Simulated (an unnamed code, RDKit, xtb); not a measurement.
# Isomers of C3H11NSi3, a sample narrowed down

A sample of isomers of C3H11NSi3 is drawn. Aim: find which of them has the lowest free energy at 298.15 K, then its properties. The sample is small against all isomers, and the most stable one of this formula need not be in it.

The funnel: GFN2-xTB relaxations, single points with a density functional, relaxations at PBE-D3(BJ)/def2-SVP, harmonic vibrations (at GFN2-xTB), and a last energy at a higher level. All values are calculated.

## Step 1: Drawing up candidates

Isomers were taken from a list of plausible structures; this is a sample, not all of them. That gives 14 candidates.

| label | SMILES | spin |
| --- | --- | --- |
| c024 | C#C[SiH2]N([SiH3])[SiH2]C | singlet |
| c093 | N#CCC[SiH]([SiH3])[SiH3] | singlet |
| c182 | C[Si@@]([SiH3])(C#N)C[SiH3] | singlet |
| c193 | C#C[C@H]([SiH2]N)[SiH2][SiH3] | singlet |
| c316 | CC[SiH2][Si@H]([SiH3])C#N | singlet |
| c456 | C=C1[SiH2][C@H]1N([SiH3])[SiH3] | singlet |
| c468 | C#C[Si@H](N)C([SiH3])[SiH3] | singlet |
| c477 | C[Si](C)([SiH3])[SiH2]C#N | singlet |
| c500 | [SiH3]C#CCN([SiH3])[SiH3] | singlet |
| c502 | CC#C[SiH2][SiH2][SiH2]N | singlet |
| c511 | N#CC[SiH2]C([SiH3])[SiH3] | singlet |
| c654 | C#CC[SiH2]N([SiH3])[SiH3] | singlet |
| c695 | C=C1C[SiH2]N([SiH3])[SiH2]1 | singlet |
| c877 | CC[Si@@H](C#N)[SiH2][SiH3] | singlet |

Candidates are built by distance geometry, with a force field where one applies, in up to four conformers (letters a to d).

**Question.** With final energies at CCSD(T)/def2-SVP + MP2/def2-TZVPP - MP2/def2-SVP, which structure will this search put lowest in free energy, and by what margin?

| quantity | value |
| --- | --- |
| lowest structure found | C=C1C[SiH2]N([SiH3])[SiH2]1, singlet |
| next finalist | C#C[SiH2]N([SiH3])[SiH2]C, singlet, 15.7 kcal/mol higher in G |
| share at equilibrium, among the finalists | 100.0 % |

`C=C1C[SiH2]N([SiH3])[SiH2]1` comes out lowest. Among the finalists first place is clear (15.7 kcal/mol); structures outside the list aren't covered. GFN2-xTB, HF/STO-3G, r2SCAN-D4/def2-SVP, PBE-D3(BJ)/def2-SVP, HF/def2-SVP and MP2/def2-SVP already put its bonding pattern lowest among the structures in one piece. One minimum inside the window was never screened. The search is not exhaustive (a finite list of starts, one conformer a finalist), so a lower isomer can't be ruled out. Only 14 drawn patterns were tried, so whole families of isomers are missing, and the result ranks this sample alone.
